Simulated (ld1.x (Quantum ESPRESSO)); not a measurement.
# A TM potential for Fr, from input to tests

Task: generate the file, and judge it by its errors in other configurations, its logarithmic derivatives, its ghosts and its cutoff.

Program: ld1.x (Quantum ESPRESSO) 7.5. Reference atom: PBE, scalar-relativistic, spherical and spin-unpolarised. All values are calculated.

## (1) The design

Typed settings, in words:

```
element                 : francium (Fr, Z = 87)
type                    : norm-conserving Troullier–Martins (Kleinman–Bylander form)
frozen core             : [Rn]
valence charge          : 1
reference configuration : 7s1 7p0
partial waves           : 7p (bound, empty): rc 3.80 bohr; 6d channel at 0.4 Ry: rc 3.00 bohr; 7s (bound): rc 3.50 bohr
local potential         : the s channel
core correction         : a·sin(br)/r model core, default radius (core density twice the valence density)
```

## (2) Generating the potential

File Fr.in:

```
 &input
   title='Fr', zed=87., rel=1, dft='PBE', iswitch=3,
   config='[Rn] 6d-2 7s1 7p0',
   nld=3, rlderiv=4.10, eminld=-2.0, emaxld=5.0, deld=0.02
 /
 &inputp
   pseudotype=2, tm=.true., lloc=0,
   nlcc=.true.,
   file_pseudopw='Fr.UPF', file_wfcaegen='ae.wfc', file_wfcncgen='nc.wfc', file_beta='beta', file_chi='chi'
 /
3
7P  2  1   0.00   0.00  3.80  3.80  0.0
6D  3  2  -2.00   0.40  3.00  3.00  0.0
7S  1  0   1.00   0.00  3.50  3.50  0.0
 &test
   configts(1)='7s1 7p0'
 /
```

On the command line:

```sh
$ ld1.x < Fr.in > Fr.out
```

What the program wrote to Fr.out (without the banner and most projector matrices):

```text
     Program LD1 v.7.5
     --------------------------- All-electron run ----------------------------

     Fr
     scalar relativistic calculation

     atomic number is 87.00
     dft =PBE   lsd =0 sic =0 latt =0  beta=0.20 tr2=1.0E-14
     Exchange-correlation= PBE
                           (   1   4   3   4   0   0   0)
     mesh =1287 r(mesh) = 100.39294 a.u. xmin = -7.00 dx = 0.01250
     1 Ry =  13.60569312 eV, c = 137.03599908

     n l     nl                  e(Ry)          e(Ha)          e(eV)
     1 0     1S 1( 2.00)     -7454.2557     -3727.1278   -101420.3152
     2 0     2S 1( 2.00)     -1363.6448      -681.8224    -18553.3321
     2 1     2P 1( 6.00)     -1152.1225      -576.0612    -15675.4247
     3 0     3S 1( 2.00)      -336.3703      -168.1851     -4576.5508
     3 1     3P 1( 6.00)      -276.7859      -138.3930     -3765.8646
     4 0     4S 1( 2.00)       -81.3830       -40.6915     -1107.2723
     4 1     4P 1( 6.00)       -61.8903       -30.9452      -842.0611
     3 2     3D 1(10.00)      -220.7715      -110.3858     -3003.7498
     5 0     5S 1( 2.00)       -16.3009        -8.1504      -221.7846
     5 1     5P 1( 6.00)       -10.5502        -5.2751      -143.5433
     4 2     4D 1(10.00)       -40.8189       -20.4095      -555.3701
     6 0     6S 1( 2.00)        -2.0914        -1.0457       -28.4553
     5 2     5D 1(10.00)        -4.2350        -2.1175       -57.6198
     4 3     4F 1(14.00)       -17.9464        -8.9732      -244.1736
     6 1     6P 1( 6.00)        -0.8972        -0.4486       -12.2075
     7 0     7S 1( 1.00)        -0.1594        -0.0797        -2.1693
     7 1     7P 1( 0.00)        -0.0445        -0.0223        -0.6055

     final scf error:  1.7E-15 reached in  26 iterations

     Etot =  -48517.208602 Ry,  -24258.604301 Ha, -660110.251427 eV

     Ekin =   55907.774861 Ry,   27953.887430 Ha,  760664.027947 eV
     Encl = -121919.753412 Ry,  -60959.876706 Ha,-1658802.750551 eV
     Eh   =   18350.519882 Ry,    9175.259941 Ha,  249671.542161 eV
     Exc  =    -855.749933 Ry,    -427.874967 Ha,  -11643.070984 eV

     normalization and overlap integrals

     s(1S/1S) =  1.000000  <r> =   0.0148  <r2> =    0.0003  r(max) =   0.0090
     s(2S/2S) =  1.000000  <r> =   0.0622  <r2> =    0.0046  r(max) =   0.0528
     s(2P/2P) =  1.000000  <r> =   0.0572  <r2> =    0.0040  r(max) =   0.0443
     s(3S/3S) =  1.000000  <r> =   0.1604  <r2> =    0.0295  r(max) =   0.1491
     s(3P/3P) =  1.000000  <r> =   0.1635  <r2> =    0.0310  r(max) =   0.1491
     s(4S/4S) =  1.000000  <r> =   0.3501  <r2> =    0.1382  r(max) =   0.3317
     s(4P/4P) =  1.000000  <r> =   0.3751  <r2> =    0.1597  r(max) =   0.3531
     s(3D/3D) =  1.000000  <r> =   0.1484  <r2> =    0.0258  r(max) =   0.1220
     s(5S/5S) =  1.000000  <r> =   0.7497  <r2> =    0.6284  r(max) =   0.7023
     s(5P/5P) =  1.000000  <r> =   0.8475  <r2> =    0.8070  r(max) =   0.7859
     s(4D/4D) =  1.000000  <r> =   0.3914  <r2> =    0.1764  r(max) =   0.3576
     s(6S/6S) =  1.000000  <r> =   1.7622  <r2> =    3.4830  r(max) =   1.5826
     s(5D/5D) =  1.000000  <r> =   1.0341  <r2> =    1.2213  r(max) =   0.9018
     s(4F/4F) =  1.000000  <r> =   0.3972  <r2> =    0.1863  r(max) =   0.3156
     s(6P/6P) =  1.000000  <r> =   2.2592  <r2> =    5.7989  r(max) =   1.9330
     s(7S/7S) =  1.000000  <r> =   5.5138  <r2> =   34.7146  r(max) =   4.5795
     s(7P/7P) =  1.000000  <r> =   8.5605  <r2> =   84.0923  r(max) =   7.0048

     ------------------------ End of All-electron run ------------------------

     --------------------- Generating NC pseudopotential ---------------------

      Generating local pot.: lloc=0, matching radius rcloc =   3.5000

      Computing core charge for nlcc:

       r > 3.94 : true rho core
       r < 3.94 : rho core = a sin(br)/r    a=   0.26  b=   0.70

      Integrated core pseudo-charge :   1.79

      Wfc   7P  rcut= 3.797  Using Troullier-Martins method

      Wfc   6D  rcut= 3.032  Using Troullier-Martins method

     ------------------- End of pseudopotential generation -------------------

     [... the all-electron block is printed once more ...]


     Computing logarithmic derivative in   4.11797
     Computing logarithmic derivative in   4.11797
     Computing the partial wave expansion
       no projector for channel:   0
     R is outside the sphere for l=    1 j= 0.00
     R is outside the sphere for l=    2 j= 0.00

     ---------------------- Testing the pseudopotential ----------------------

     Fr
     scalar relativistic calculation

     atomic number is 87.00   valence charge is  1.00
     dft =PBE   lsd =0 sic =0 latt =0  beta=0.20 tr2=1.0E-14
     mesh =1287 r(mesh) = 100.39294 xmin = -7.00 dx = 0.01250

     n l     nl             e AE (Ry)        e PS (Ry)    De AE-PS (Ry)
     1 0     7S   1( 1.00)       -0.15944       -0.15944        0.00000
     2 1     7P   1( 0.00)       -0.04450       -0.04450       -0.00000

     eps = 6.3E-15  iter =  9

     Etot =  -48517.208602 Ry,  -24258.604301 Ha, -660110.251427 eV
     Etotps =    -0.910432 Ry,      -0.455216 Ha,     -12.387055 eV

     Ekin =       0.089544 Ry,       0.044772 Ha,       1.218304 eV
     Encl =      -0.324871 Ry,      -0.162435 Ha,      -4.420093 eV
     Ehrt =       0.163545 Ry,       0.081773 Ha,       2.225146 eV
     Ecxc =      -0.838650 Ry,      -0.419325 Ha,     -11.410412 eV
     (Ecc =      -0.613143 Ry,      -0.306571 Ha,      -8.342233 eV)

     ---------------------- End of pseudopotential test ----------------------
```

Run time: 3.4 s. Hardware: 1 thread, shared host. (Generation and the later configuration tests together.)

Partial waves on a coarse radial grid (AE all-electron, PS pseudo):

```csv
r (bohr),7s AE,7s PS,7p AE,7p PS
0.190,-0.0204,0.0171,-0.0061,0.0128
0.380,-0.0137,0.0338,-0.0257,0.0463
0.570,0.1300,0.0497,0.0666,0.0883
0.760,0.0708,0.0646,0.0717,0.1237
0.950,-0.0644,0.0782,0.0153,0.1411
1.140,-0.1689,0.0906,-0.0515,0.1379
1.330,-0.2129,0.1021,-0.1032,0.1199
1.520,-0.2035,0.1134,-0.1331,0.0959
1.710,-0.1572,0.1255,-0.1428,0.0735
1.900,-0.0896,0.1395,-0.1363,0.0563
2.090,-0.0126,0.1568,-0.1181,0.0449
2.280,0.0657,0.1789,-0.0919,0.0388
2.470,0.1401,0.2067,-0.0608,0.0373
2.660,0.2076,0.2405,-0.0272,0.0402
2.850,0.2669,0.2795,0.0075,0.0481
3.040,0.3175,0.3206,0.0420,0.0620
3.230,0.3597,0.3601,0.0755,0.0826
3.420,0.3940,0.3940,0.1077,0.1090
3.610,0.4212,0.4212,0.1381,0.1381
3.800,0.4420,0.4420,0.1665,0.1665
3.990,0.4571,0.4571,0.1930,0.1930
4.180,0.4673,0.4673,0.2175,0.2175
4.370,0.4732,0.4732,0.2400,0.2400
4.560,0.4754,0.4754,0.2606,0.2606
4.750,0.4746,0.4746,0.2793,0.2793
4.940,0.4710,0.4710,0.2961,0.2961
```

## (3) Configuration tests

File Fr.test.in:

```
 &input
   title='Fr', zed=87., rel=1, dft='PBE', iswitch=2,
   config='[Rn] 6d-2 7s1 7p0'
 /
 &test
   file_pseudo='Fr.UPF', nconf=3,
   configts(1)='7s1 7p0',
   configts(2)='7s0.5 7p0',
   configts(3)='7s0 7p1'
 /
```

On the command line:

```sh
$ ld1.x < Fr.test.in > Fr.test.out
```

Fr.test.out, the pseudopotential blocks, shortened:

```text
     ---------------------- Testing the pseudopotential ----------------------

     Fr
     scalar relativistic calculation

     atomic number is 87.00   valence charge is  1.00
     dft =PBE   lsd =0 sic =0 latt =0  beta=0.20 tr2=1.0E-14
     mesh =1287 r(mesh) = 100.39294 xmin = -7.00 dx = 0.01250

     n l     nl             e AE (Ry)        e PS (Ry)    De AE-PS (Ry)
     1 0     7S   1( 1.00)       -0.15944       -0.15944        0.00000
     2 1     7P   1( 0.00)       -0.04450       -0.04450       -0.00000

     eps = 6.2E-15  iter =  9

     Etot =  -48517.208602 Ry,  -24258.604301 Ha, -660110.251427 eV
     Etotps =    -0.910432 Ry,      -0.455216 Ha,     -12.387055 eV

     Ekin =       0.089544 Ry,       0.044772 Ha,       1.218304 eV
     Encl =      -0.324871 Ry,      -0.162435 Ha,      -4.420093 eV
     Ehrt =       0.163545 Ry,       0.081773 Ha,       2.225146 eV
     Ecxc =      -0.838650 Ry,      -0.419325 Ha,     -11.410412 eV
     (Ecc =      -0.613143 Ry,      -0.306571 Ha,      -8.342233 eV)

     ---------------------- End of pseudopotential test ----------------------

     ---------------------- Testing the pseudopotential ----------------------

     Fr
     [...]
     n l     nl             e AE (Ry)        e PS (Ry)    De AE-PS (Ry)
     1 0     7S   1( 0.50)       -0.29443       -0.29495        0.00051
     2 1     7P   1( 0.00)       -0.14746       -0.14794        0.00049

     eps = 3.5E-15  iter =  5

     Etot =  -48517.095869 Ry,  -24258.547934 Ha, -660108.717608 eV
     Etotps =    -0.797591 Ry,      -0.398796 Ha,     -10.851782 eV
     dEtot_ae =       0.112734 Ry
     dEtot_ps =       0.112841 Ry,   Delta E=      -0.000107 Ry

     [...]
     ---------------------- End of pseudopotential test ----------------------

     ---------------------- Testing the pseudopotential ----------------------

     Fr
     [...]
     n l     nl             e AE (Ry)        e PS (Ry)    De AE-PS (Ry)
     1 0     7S   1( 0.00)       -0.21564       -0.21516       -0.00048
     2 1     7P   1( 1.00)       -0.09354       -0.09351       -0.00003

     eps = 8.2E-15  iter =  7

     Etot =  -48517.090508 Ry,  -24258.545254 Ha, -660108.644678 eV
     Etotps =    -0.792344 Ry,      -0.396172 Ha,     -10.780391 eV
     dEtot_ae =       0.118094 Ry
     dEtot_ps =       0.118088 Ry,   Delta E=       0.000006 Ry

     [...]
     ---------------------- End of pseudopotential test ----------------------
```

Excitation and ionisation energies from 7s1 7p0, with the error of the potential.

```csv
valence configuration,charge,ΔE all-electron (eV),error AE − PS (meV)
7s0.5 7p0,+0.5,1.534,-1.5
7s0 7p1,0,1.607,+0.1
```

## (4) Logarithmic derivatives

Taken from the files of the generation run. The phase is arctan(r·u′/u) with u = r·R, unwrapped, with energies in Ry. A pole is an energy at which the radial function vanishes at the test radius. The pseudo phase is shifted by a multiple of π to meet the all-electron one at the reference energy. Levels narrower than the energy grid can be missing from the poles. The last column is the largest difference on the grid between −1 and +1 Ry.

```tsv
channel	radius (bohr)	reference (Ry)	poles AE	poles PS	window around the reference with phases within 0.05 rad (Ry)	largest difference near zero (rad)
s	4.12	-0.16	1.09	0.66, 2.03	-2.0 to 0.2	0.266
p	4.12	-0.04	-0.81, 2.05	-1.36, 1.36	-0.6 to 0.3	0.549
d	4.12	0.40	0.61, 3.66	0.62, 4.40	below 1.4	0.039
```

Phases (rad) along the scan:

```
E (Ry)    p AE    p PS    s AE    s PS
 -2.00   1.377   1.333   1.428   1.377
 -1.52   1.327  -0.948   1.353   1.340
 -1.04   0.942  -1.704   1.284   1.273
 -0.56  -1.751  -1.790   1.113   1.104
 -0.08  -1.925  -1.925   0.073   0.069
  0.40  -2.482  -2.701  -1.305  -1.374
  0.88  -4.207  -4.485  -1.523  -1.788
  1.36  -4.567  -4.713  -1.619  -4.491
  1.84  -4.680  -4.825  -1.703  -4.678
  2.32  -4.748  -4.971  -1.846  -4.758
  2.80  -4.812  -5.515  -2.516  -4.844
  3.28  -4.912  -7.315  -4.280  -5.082
  3.76  -5.231  -7.652  -4.546  -7.290
  4.24  -7.161  -7.752  -4.632  -7.720
  4.72  -7.643  -7.803  -4.679  -7.811
```

## (5) Plane-wave convergence, by spherical Bessel functions

This step uses the generator's waves and projectors in a separate script. Basis: spherical Bessel functions vanishing at 20 bohr, q² up to the cutoff; potential fixed at the reference.

All-electron valence levels (Ry): 7p -0.0445, 7s -0.1594. The lowest levels of each channel (Ry) by cutoff; the last column sums, over occupied levels, occupation times the distance from the level at 400 Ry. A positive value at high cutoff is not a bound level.

| cutoff (Ry) | p #1 | p #2 | d #1 | s #1 | f #1 | Σ f·Δε (mRy) |
| --- | --- | --- | --- | --- | --- | --- |
| 6 | -0.1660 | 0.0145 | -0.0130 | -0.1586 | 0.0780 | 0.8 |
| 8 | -0.2508 | 0.0012 | -0.0135 | -0.1588 | 0.0780 | 0.6 |
| 10 | -0.4335 | -0.0152 | -0.0135 | -0.1591 | 0.0780 | 0.3 |
| 400 | -1.4680 | -0.0436 | -0.0137 | -0.1594 | 0.0780 | 0.0 |

The sum stays within 10 mRy from 6 Ry or less and within 1 mRy from 6 Ry or less. The sum leaves out empty levels, which can need more. Ghost test: ghost state, bound below the all-electron valence or empty levels of the same l: p at -20.0 eV.

## (6) Outcome

```
                                                quantity                          value
               cutoffs for 10 and 1 mRy, occupied levels  6 Ry or less and 6 Ry or less
                                            bound ghosts                 p at -19.97 eV
                            largest test error (AE − PS)        -1.5 meV, for 7s0.5 7p0
largest phase difference near zero energy, channels read                      0.549 rad
```

It has a bound ghost (p), a state that the atom doesn't have, and that rules the file out. The worst unpolarised test, 7s0.5 7p0, is off by 1.5 meV on 1.5 eV; by total energies transferability rates as very good. Atomic tests can pass in spite of a ghost, since they solve only for the levels asked. By its cutoff, 6 Ry or less for the looser tolerance, it is soft on the atom at that tolerance. That counts occupied waves only; other projectors can need more. These are tests on the free atom; a crystal test is still owed.
